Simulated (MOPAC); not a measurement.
## MgSnP₂: one setting at a time in MOPAC

Simulated with MOPAC 23.2.5. This is a test of settings. The cell was built from a prototype and was relaxed with r2SCAN in plane waves (unnamed code). It may be hypothetical. All runs are without spin polarisation.

The symmetry is P-4m2 (No. 115, tetragonal); conventional cell a = 4.085 Å, c = 5.970 Å, 24.90 Å³ an atom. Around Mg lie 4 P at 2.52 Å; around P lie 2 Mg at 2.52 Å and 2 Sn at 2.53 Å; around Sn lie 4 P at 2.53 Å.

The base run uses PM7 on a cluster of 32 atoms.

```
PM7 1SCF GRADIENTS AUX(PRECISION=6) THREADS=1
crystal as a cluster of 2x2x2 conventional cells

Mg 0.000000 1 0.000000 1 0.000000 1
P 0.000000 1 2.042380 1 1.483605 1
Sn 2.042380 1 2.042380 1 2.984925 1
P 2.042380 1 0.000000 1 4.486246 1
Mg 0.000000 1 0.000000 1 5.969851 1
P 0.000000 1 2.042380 1 7.453456 1
Sn 2.042380 1 2.042380 1 8.954776 1
P 2.042380 1 0.000000 1 10.456097 1
Mg 0.000000 1 4.084760 1 0.000000 1
P 0.000000 1 6.127141 1 1.483605 1
Sn 2.042380 1 6.127141 1 2.984925 1
P 2.042380 1 4.084760 1 4.486246 1
Mg 0.000000 1 4.084760 1 5.969851 1
P 0.000000 1 6.127141 1 7.453456 1
Sn 2.042380 1 6.127141 1 8.954776 1
P 2.042380 1 4.084760 1 10.456097 1
Mg 4.084760 1 0.000000 1 0.000000 1
P 4.084760 1 2.042380 1 1.483605 1
Sn 6.127141 1 2.042380 1 2.984925 1
P 6.127141 1 0.000000 1 4.486246 1
Mg 4.084760 1 0.000000 1 5.969851 1
P 4.084760 1 2.042380 1 7.453456 1
Sn 6.127141 1 2.042380 1 8.954776 1
P 6.127141 1 0.000000 1 10.456097 1
Mg 4.084760 1 4.084760 1 0.000000 1
P 4.084760 1 6.127141 1 1.483605 1
Sn 6.127141 1 6.127141 1 2.984925 1
P 6.127141 1 4.084760 1 4.486246 1
Mg 4.084760 1 4.084760 1 5.969851 1
P 4.084760 1 6.127141 1 7.453456 1
Sn 6.127141 1 6.127141 1 8.954776 1
P 6.127141 1 4.084760 1 10.456097 1
Tv 8.169521 1 0.000000 1 0.000000 1
Tv 0.000000 1 8.169521 1 0.000000 1
Tv 0.000000 1 0.000000 1 11.939702 1
```

Command: `mopac run.mop`. It took 2.1 s on 1 thread of Arm Neoverse V2, with other jobs on the host, peak memory 0.023 GiB.

It converged with a gap of 6.23 eV. MOPAC's gap is a Hartree-Fock orbital gap, usually far wider than a measured one, and its energy is the heat of formation.

Each further run moved one setting: method (Hamiltonian); CUTOFP (reach of the lattice sums in Å); cluster (size of the cluster in conventional cells). Changes are from the base run, which isn't itself converged in every setting; energies of another Hamiltonian, functional, basis or charge aren't compared.

```csv
setting,how it ended,gap change (eV),energy change (meV/atom),time (s)
method = PM3,converged,-1.45,–,2.7
CUTOFP = 40,refused,–,–,0.04
CUTOFP = 10,converged,0.10,-55.7,0.55
method = AM1,converged,-5.37,–,0.87
method = PM8 (poor on purpose),refused,–,–,0.04
cluster = 1x1x1 (poor on purpose),refused,–,–,0.04
cluster = 3x3x3,converged,-0.04,-369.0,13
```

With method = PM8 nothing was computed: the Hamiltonian has no parameters for an element here. With cluster = 1x1x1 nothing was computed: the program refuses so small a cluster.

The end of the log, shortened, for CUTOFP = 40:

```
    NO.       ATOM           X           Y           Z
 General Reference for PM7:
 "Optimization of Parameters for Semiempirical Methods VI: More Modifications to the
           Empirical Formula: Mg8 P16 Sn8  =    32 atoms
          Excessive size of lattice vector summation
          To avoid this problem, pack atoms more tightly in the central unit cell (try MAKPOL)
          To over-ride this safety check, add keyword 'GEO-OK'
 *     Error and normal termination messages reported in this calculation     *
 * Excessive size of lattice vector summation                                 *
 * JOB ENDED NORMALLY                                                         *
 TOTAL JOB TIME:             0.00 SECONDS
 == MOPAC DONE ==
```

Spin-orbit coupling is left out, which matters wherever the heavy atoms make up the band edges.
